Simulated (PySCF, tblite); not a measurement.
# C4H10N2SeSi2: geometry, infrared bands and NMR shifts

Wanted: the infrared bands and NMR shifts of C4H10N2SeSi2 (`C[C@@H]1C[Se][Si@@]1(C#N)N[SiH3]`), by calculation.

Programs: tblite 0.8.0 and PySCF 2.14.0, with density-fitted response routines of our own. Each step states its level of theory. These are calculated values for one molecule in the gas phase, unless marked as measured. Atoms are numbered from 0 throughout.

## 1. The starting structure

19 atoms, charge 0, multiplicity 1; geometry from: force field or distance geometry start.

Bonds of the start (Å): C0–C1 1.51, C1–C2 1.52, C2–Se3 1.96, Se3–Si4 2.27, Si4–C5 1.81, C5–N6 1.14, Si4–N7 1.74, N7–Si8 1.75, Si4–C1 1.86, C0–H9 1.13, C0–H10 1.09, C0–H11 1.12, C1–H12 1.09, C2–H13 1.10, C2–H14 1.08, N7–H15 1.05, Si8–H16 1.46, Si8–H17 1.48, Si8–H18 1.47.

## 2. Relaxing the molecule with GFN2-xTB

What the job is given:

```
{"job": {"kind": "relax", "xc": "GFN2-xTB", "basis": "xTB"}, "charge": 0, "multiplicity": 1}
C     -2.331200     0.459100    -0.725200
C     -1.120300    -0.433900    -0.556900
C     -1.444600    -1.448300     0.534600
Se    -1.683100     0.109200     1.700200
Si     0.189900     0.422300     0.452800
C      0.501200     2.138300    -0.025000
N      0.703100     3.219000    -0.331000
N      1.511600    -0.496300     1.117800
Si     3.105700    -0.233600     0.446100
H     -3.226000     0.043000    -0.183100
H     -2.634600     0.589900    -1.767300
H     -2.133100     1.456300    -0.259500
H     -0.787600    -0.849100    -1.504800
H     -2.415800    -1.906500     0.287100
H     -0.621100    -2.093600     0.784300
H      1.527400    -0.409200     2.165900
H      3.314700     1.098500    -0.123100
H      4.070600    -0.395600     1.551700
H      3.463500    -1.260100    -0.541700
```

Command:

```sh
> OMP_NUM_THREADS=1 python probes_run.py task.json out
```

One launch serves the whole session: the jobs run in the order shown.

What it wrote:

```text
step      E/eV     max force
  0    -709.27666    4.881
  1    -709.78615    3.441
  2    -710.20557    4.166
  3    -710.24544    8.316
  4    -710.52191    1.228
  5    -710.58431    1.057
  6    -710.71790    1.114
  7    -710.76726    0.713
  8    -710.81698    0.492
  9    -710.84898    0.435
 10    -710.88793    0.463
 11    -710.91973    0.495
 12    -710.94413    0.431
 13    -710.96504    0.327
 14    -710.98127    0.299
 15    -710.99136    0.240
 16    -710.99834    0.183
 17    -711.00398    0.172
 18    -711.00957    0.158
 19    -711.01580    0.171
 20    -711.02216    0.188
 21    -711.02706    0.232
 22    -711.03266    0.222
 23    -711.03780    0.188
 24    -711.04547    0.204
 25    -711.04915    0.213
 26    -711.05641    0.189
 27    -711.06161    0.180
 28    -711.06691    0.168
 29    -711.07114    0.210
 30    -711.07534    0.225
 31    -711.07959    0.184
 32    -711.08428    0.198
 33    -711.08996    0.185
 34    -711.09835    0.329
 35    -711.11128    0.387
 36    -711.12947    0.355
 37    -711.14841    0.434
 38    -711.16460    0.315
 39    -711.18313    0.356
 40    -711.19807    0.407
 41    -711.16201    1.285
 42    -711.21450    0.344
 43    -711.21896    0.216
 44    -711.22570    0.226
 45    -711.23079    0.335
 46    -711.23567    0.226
 47    -711.24061    0.188
 48    -711.24483    0.185
 49    -711.24995    0.171
 50    -711.25859    0.261
 51    -711.26820    0.258
 52    -711.27382    0.454
 53    -711.28045    0.188
 54    -711.28556    0.180
 55    -711.29043    0.160
 56    -711.29715    0.235
 57    -711.30421    0.317
 58    -711.31122    0.216
 59    -711.31835    0.202
 60    -711.32573    0.202
 61    -711.33131    0.225
 62    -711.33187    0.217
 63    -711.33788    0.150
 64    -711.33992    0.103
 65    -711.34368    0.129
 66    -711.34632    0.114
 67    -711.34941    0.107
 68    -711.35126    0.104
 69    -711.35307    0.105
 70    -711.35412    0.113
 71    -711.35507    0.090
 72    -711.35578    0.055
 73    -711.35634    0.060
 74    -711.35675    0.068
 75    -711.35709    0.069
 76    -711.35746    0.044
 77    -711.35793    0.063
 78    -711.35839    0.056
 79    -711.35870    0.049
 80    -711.35889    0.044
 81    -711.35905    0.034
 82    -711.35922    0.037
 83    -711.35941    0.049
 84    -711.35958    0.044
 85    -711.35976    0.033
 86    -711.35995    0.042
 87    -711.36014    0.040
 88    -711.36031    0.056
 89    -711.36049    0.057
 90    -711.36071    0.042
 91    -711.36098    0.040
 92    -711.36128    0.043
 93    -711.36161    0.071
 94    -711.36203    0.080
 95    -711.36264    0.064
 96    -711.36347    0.079
 97    -711.36446    0.074
 98    -711.36527    0.105
 99    -711.36606    0.092
100    -711.36674    0.086
101    -711.36736    0.054
102    -711.36765    0.046
103    -711.36804    0.045
104    -711.36837    0.049
105    -711.36890    0.058
106    -711.36945    0.051
107    -711.36983    0.050
108    -711.37003    0.061
109    -711.37031    0.046
110    -711.37054    0.028
111    -711.37082    0.041
112    -711.37119    0.050
113    -711.37144    0.047
114    -711.37173    0.040
115    -711.37202    0.034
116    -711.37236    0.035
117    -711.37267    0.044
118    -711.37293    0.042
119    -711.37314    0.039
120    -711.37338    0.039
121    -711.37383    0.051
122    -711.37435    0.048
123    -711.37490    0.038
124    -711.37531    0.042
125    -711.37558    0.044
126    -711.37581    0.028
127    -711.37606    0.048
128    -711.37630    0.035
129    -711.37652    0.040
130    -711.37671    0.036
131    -711.37684    0.024
132    -711.37693    0.018
133    -711.37699    0.019
134    -711.37706    0.014
135    -711.37711    0.013
136    -711.37715    0.008
```

Along the way: (not every step is listed)

```tsv
step	energy from step 0 (eV)	largest force (eV/Å)
0	0.0000	4.8811
1	-0.5095	3.4414
2	-0.9289	4.1663
3	-0.9688	8.3155
4	-1.2453	1.2283
5	-1.3076	1.0569
6	-1.4412	1.1138
7	-1.4906	0.7133
8	-1.5403	0.4923
20	-1.7455	0.1877
32	-1.8076	0.1981
44	-1.9490	0.2263
56	-2.0205	0.2346
68	-2.0746	0.1043
80	-2.0822	0.0437
92	-2.0846	0.0431
104	-2.0917	0.0488
116	-2.0957	0.0347
128	-2.0996	0.0351
131	-2.1002	0.0239
132	-2.1003	0.0185
133	-2.1003	0.0186
134	-2.1004	0.0142
135	-2.1005	0.0126
136	-2.1005	0.0085
```

Distances of close pairs at the start and the end, largest changes first:

```tsv
bond	before (Å)	after (Å)	change (Å)
Si4–C5	1.808	1.873	+0.065
C1–Si4	1.863	1.916	+0.054
N7–H15	1.052	1.008	-0.044
C0–H9	1.126	1.090	-0.036
C2–Se3	1.960	1.991	+0.031
C0–H11	1.118	1.089	-0.030
Se3–Si4	2.272	2.298	+0.026
Si4–N7	1.742	1.717	-0.025
```

The final coordinates are the input of the step that follows.

## 3. Vibrational analysis with GFN2-xTB

What the job is given:

```
{"job": {"kind": "ir", "xc": "GFN2-xTB", "basis": "xTB"}, "charge": 0, "multiplicity": 1}
C     -1.666441     0.119504    -1.316160
C     -1.117542    -0.666903    -0.135894
C     -2.169007    -0.925911     0.954233
Se    -1.141605    -0.699347     2.644922
Si     0.194836     0.163295     0.986581
C      0.130064     2.026786     0.805065
N      0.055700     3.162579     0.685983
N      1.846951    -0.300377     1.047577
Si     3.150754     0.154045    -0.021037
H     -2.490763    -0.417271    -1.784699
H     -0.890189     0.276166    -2.062738
H     -2.030878     1.093476    -0.994487
H     -0.738307    -1.627545    -0.497842
H     -2.952567    -0.167336     0.946270
H     -2.633452    -1.910337     0.919090
H      2.050669    -1.059133     1.679071
H      2.867353     1.525035    -0.423553
H      4.364383     0.001275     0.774647
H      3.160236    -0.738750    -1.184162
```

What it wrote:

```text
mode    cm-1     km/mol
  1      31.5      0.57
  2      38.1      0.07
  3      55.4      1.56
  4      67.3      2.57
  5      74.5      6.01
  6      90.2      5.09
  7     144.9      7.55
  8     174.2      0.72
  9     220.7      0.16
 10     236.2      3.45
 11     285.3      2.85
 12     318.2      5.38
 13     320.4     32.39
 14     354.6     19.19
 15     389.7     82.59
 16     406.0     31.89
 17     542.5     52.65
 18     568.2     64.12
 19     589.9     17.27
 20     623.9     28.28
 21     692.6     59.39
 22     733.2     84.62
 23     747.2    195.91
 24     787.8    185.91
 25     801.2    572.90
 26     818.5      1.19
 27     928.1      3.32
 28     986.2    290.41
 29     992.7     13.38
 30    1032.5      9.98
 31    1115.2      0.70
 32    1129.0      0.49
 33    1181.9    362.58
 34    1188.8     47.74
 35    1226.7      8.06
 36    1293.4      1.29
 37    1416.1      3.20
 38    1452.6      1.38
 39    1498.3      3.82
 40    1503.6      2.86
 41    2229.6    306.81
 42    2292.4    228.05
 43    2319.3    248.11
 44    2349.0     52.65
 45    2929.5     23.89
 46    2971.0     19.29
 47    2989.0     19.54
 48    3010.4     34.37
 49    3024.6     34.02
 50    3030.3     13.61
 51    3459.8      3.55
```

The strongest bands and the atoms that carry them (share of the mass-weighted mode):

```tsv
cm⁻¹	km/mol	atoms
747	195.9	H17 46 %, H16 35 %
788	185.9	H18 57 %, H16 22 %, H17 17 %
801	572.9	H18 27 %, H16 25 %, H17 24 %, Si8 18 %
986	290.4	N7 46 %, H15 25 %, Si4 19 %
1182	362.6	H15 67 %, N7 26 %
2230	306.8	H18 96 %
2292	228.1	H17 94 %
2319	248.1	H16 93 %
```

## 4. NMR shieldings: PBE0/pcSseg-1

Same as in step 3 but for these lines:

```diff
@@ -1,2 +1,2 @@
-{"job": {"kind": "ir", "xc": "GFN2-xTB", "basis": "xTB"}, "charge": 0, "multiplicity": 1}
+{"job": {"kind": "nmr", "xc": "PBE0", "basis": "pcSseg-1"}, "charge": 0, "multiplicity": 1}
 C     -1.666441     0.119504    -1.316160
```

Method: GIAO PBE0/pcSseg-1 NMR shielding, non-relativistic, gas phase.

What it wrote:

```text
coarse grid: 75840 points
cycle   1  E = -3247.3077918052  dE = -8.104e-02  |g| = 8.603e-01  |ddm| = 4.326e+00
cycle   2  E = -3247.1937582143  dE =  1.140e-01  |g| = 9.927e-01  |ddm| = 1.117e+00
cycle   3  E = -3247.3558235019  dE = -1.621e-01  |g| = 4.332e-01  |ddm| = 8.544e-01
cycle   4  E = -3247.3929535973  dE = -3.713e-02  |g| = 1.177e-01  |ddm| = 2.711e-01
cycle   5  E = -3247.3957051550  dE = -2.752e-03  |g| = 2.907e-02  |ddm| = 1.003e-01
cycle   6  E = -3247.3958894386  dE = -1.843e-04  |g| = 7.134e-03  |ddm| = 3.169e-02
cycle   7  E = -3247.3959019027  dE = -1.246e-05  |g| = 1.628e-03  |ddm| = 8.563e-03
cycle   8  E = -3247.3959024404  dE = -5.377e-07  |g| = 4.656e-04  |ddm| = 1.911e-03
final grid: 157464 points
cycle   9  E = -3247.3959741923  dE =  4.500e-09  |g| = 7.293e-04  |ddm| = 2.311e-03
cycle  10  E = -3247.3959739169  dE =  2.753e-07  |g| = 1.294e-03  |ddm| = 1.802e-03
cycle  11  E = -3247.3959743214  dE = -4.045e-07  |g| = 1.826e-04  |ddm| = 1.084e-03
cycle  12  E = -3247.3959743289  dE = -7.494e-09  |g| = 3.021e-05  |ddm| = 1.350e-04
cycle  13  E = -3247.3959743291  dE = -2.046e-10  |g| = 4.939e-06  |ddm| = 3.132e-05
converged SCF energy = -3247.3959743291

GIAO shielding tensors (ppm)
atom      isotropic    diamagn.    paramagn.     s11        s22        s33       span
  0 C      166.545     246.631     -80.086    150.953    161.657    187.024     36.071
  1 C      141.656     254.398    -112.743     96.994    159.996    167.978     70.984
  2 C      157.276     248.826     -91.551    141.541    147.006    183.280     41.738
  3 Se    1708.658    3004.200   -1295.542   1156.331   1701.045   2268.600   1112.269
  4 Si     363.980     878.442    -514.462    317.530    342.465    431.944    114.414
  5 C       63.347     264.554    -201.207    -50.632    -47.571    288.244    338.876
  6 N      -94.567     338.051    -432.618   -291.607   -271.398    279.306    570.913
  7 N      232.213     325.222     -93.009    213.819    225.612    257.207     43.388
  8 Si     406.552     879.042    -472.490    368.181    393.123    458.353     90.173
  9 H       30.597      29.536       1.062     25.909     27.809     38.074     12.166
 10 H       30.628      31.537      -0.909     25.833     28.279     37.773     11.940
 11 H       30.150      31.390      -1.240     26.441     29.863     34.147      7.706
 12 H       28.937      33.765      -4.828     26.561     28.101     32.149      5.588
 13 H       28.997      30.770      -1.773     24.302     27.659     35.029     10.728
 14 H       28.828      29.997      -1.169     23.619     26.466     36.398     12.778
 15 H       30.916      30.927      -0.011     21.671     30.128     40.948     19.276
 16 H       26.712      29.242      -2.530     22.745     26.903     30.487      7.742
 17 H       26.962      27.366      -0.404     23.031     24.878     32.979      9.948
 18 H       26.884      29.326      -2.441     22.715     25.356     32.582      9.867
```

It took 2 min on 1 thread of Arm Neoverse N1, shared host; peak memory 1.1 GiB.

Shifts follow as δ = σ(reference) − σ, with reference shieldings (ppm) from runs at the same level and on the same kind of geometry: 1H TMS 31.72, 13C TMS 186.9, 29Si TMS 349.2, 15N NH3 267.7, 77Se Me2Se 1758. The references are single molecules in the gas phase, so shifts against H2O, NH3, PH3, H3PO4 or CFCl3 are not on the usual liquid scales and can be off by tens of ppm. Atoms listed in one row are averaged.

```tsv
atoms	environment	σ (ppm)	δ (ppm)
C5	nitrile carbon	63.3	123.6
C1	sp3 CH bonded to Si	141.7	45.3
C2	sp3 CH2 bonded to Se	157.3	29.6
C0	methyl carbon	166.5	20.4
H16, H17, H18	hydrogen on a silicon bonded to N	26.85	4.86
H14	hydrogen on an sp3 CH2 bonded to Se	28.83	2.89
H12	hydrogen on an sp3 CH bonded to Si	28.94	2.78
H13	hydrogen on an sp3 CH2 bonded to Se	29.00	2.72
H9, H10, H11	hydrogen on a methyl carbon	30.46	1.26
H15	hydrogen on a nitrogen bonded to 2 Si	30.92	0.80
Se3	selenium bonded to C, Si, in a 4-membered ring	1709	50
Si4	silicon bonded to 2 C, N, Se, in a 4-membered ring	364.0	-14.8
Si8	silicon bonded to N, 3 H	406.6	-57.4
N6	nitrile nitrogen	-94.6	362.3
N7	nitrogen bonded to 2 Si, H	232.2	35.5
```

Charges from the same density, by scheme (e):

```tsv
atoms	Mulliken	IAO	Hirshfeld	ESP fit
C0	-0.21	-0.41	-0.12	-0.50
C1	-0.64	-0.39	-0.11	0.09
C2	-0.18	-0.34	-0.08	-0.43
Se3	-0.43	-0.13	-0.06	-0.14
Si4	1.27	1.01	0.40	0.12
C5	-0.21	-0.17	-0.03	0.36
N6	-0.20	-0.19	-0.19	-0.44
N7	-0.82	-0.92	-0.32	-0.47
Si8	0.60	0.75	0.37	0.46
```

Mayer bond orders: C0–C1 1.03, C1–C2 0.97, C2–Se3 1.01, Se3–Si4 0.91, Si4–C5 0.78, C5–N6 2.90, Si4–N7 1.06, N7–Si8 0.90, Si4–C1 0.83.

Ring of atoms C1, C2, Se3, Si4: NICS(0) -4.7, NICS(1) -2.1, NICS(1)zz 5.8 ppm (means of both faces).

Orbitals, density, ELF and potential are computed afterwards from the orbital file.

Frontier orbitals at PBE0/pcSseg-1, with the share of their density that lies nearest to each atom:

```tsv
orbital	energy (eV)	lies on
HOMO	-6.86	Se3 81 %
LUMO	-1.08	Si4 22 %; N6 19 %; C5 17 %
```

ELF in a plane through or near 5 of the atoms.

Ten even steps from '0' (0.00) to '9' (1.00):
```
0000000000000000000000000000
0000000000000022210000000000
0000000000000366530000000000
0000000000001688740000000000
0000000007400688740000000000
0000010039940377643540000000
0002782029951354566761000000
0009998137374131444640000000
0029999357282135671761000000
0019999118671169664761000000
0006885003221288530110000000
0000126997001121453000000000
0000028999000000699200000000
0000039999100001899400000000
0000017998000000599300000000
0000000341000000022000000000
0000000000000000000000000000
0000000000000000000000000000
0000000000000000000000000000
0000000000000000000000000000
```
The map spans 13.9 Å across and 9.8 Å up, centred on the molecule. Atoms in the plane (x, y in Å): C2 (2.2, 1.1), N7 (-1.8, 0.9), H11 (1.9, -1.7), H15 (-2.0, 1.9), H16 (-3.0, -1.3).

On the surface of density 0.002 e/bohr³ the electrostatic potential runs from -1.66 V near N6 to 1.88 V near H15.

## 5. What came out

| quantity | value |
| --- | --- |
| strongest single infrared mode (GFN2-xTB) | 801 cm⁻¹, 573 km/mol |
| zero-point energy (GFN2-xTB) | 82.4 kcal/mol |
| 13C shifts against TMS (PBE0/pcSseg-1) | 123.6, 45.3, 29.6, 20.4 ppm |
| 1H shifts against TMS (PBE0/pcSseg-1, means over atoms taken as alike) | 4.86, 2.89, 2.78, 2.72, 1.26, 0.80 ppm |
| 77Se shifts against Me2Se (PBE0/pcSseg-1) | 50 ppm |
| 29Si shifts against TMS (PBE0/pcSseg-1) | -14.8, -57.4 ppm |
| 15N shifts against NH3 (PBE0/pcSseg-1) | 362.3, 35.5 ppm |
| surface potential, least and greatest | -1.66 V and 1.88 V |

Relaxing lowered the energy by 2.100 eV in 136 steps; the close pair that moved most is Si4–C5, from 1.808 to 1.873 Å. All 51 modes are real, so the xTB geometry is a minimum. The strongest single mode, at 801 cm⁻¹, is spread over several atoms, H18, H16, H17, Si8 among them. GFN2-xTB is a fitted tight-binding method: band positions and strengths are rough. Its intensities can rank the bands wrongly. The most deshielded carbon is C5 (nitrile carbon), at 123.6 ppm: this is the usual window of a C≡N carbon, which has no attached hydrogen. At PBE0/pcSseg-1: The largest span, 1112 ppm, is at Se3, where the paramagnetic term is -1296 ppm. By nearest atom (PBE0/pcSseg-1), the HOMO sits on Se3 81 % and the LUMO on Si4 22 %; N6 19 %. Spin-orbit coupling is left out, which matters for shieldings and couplings at and beside the heavy atoms.
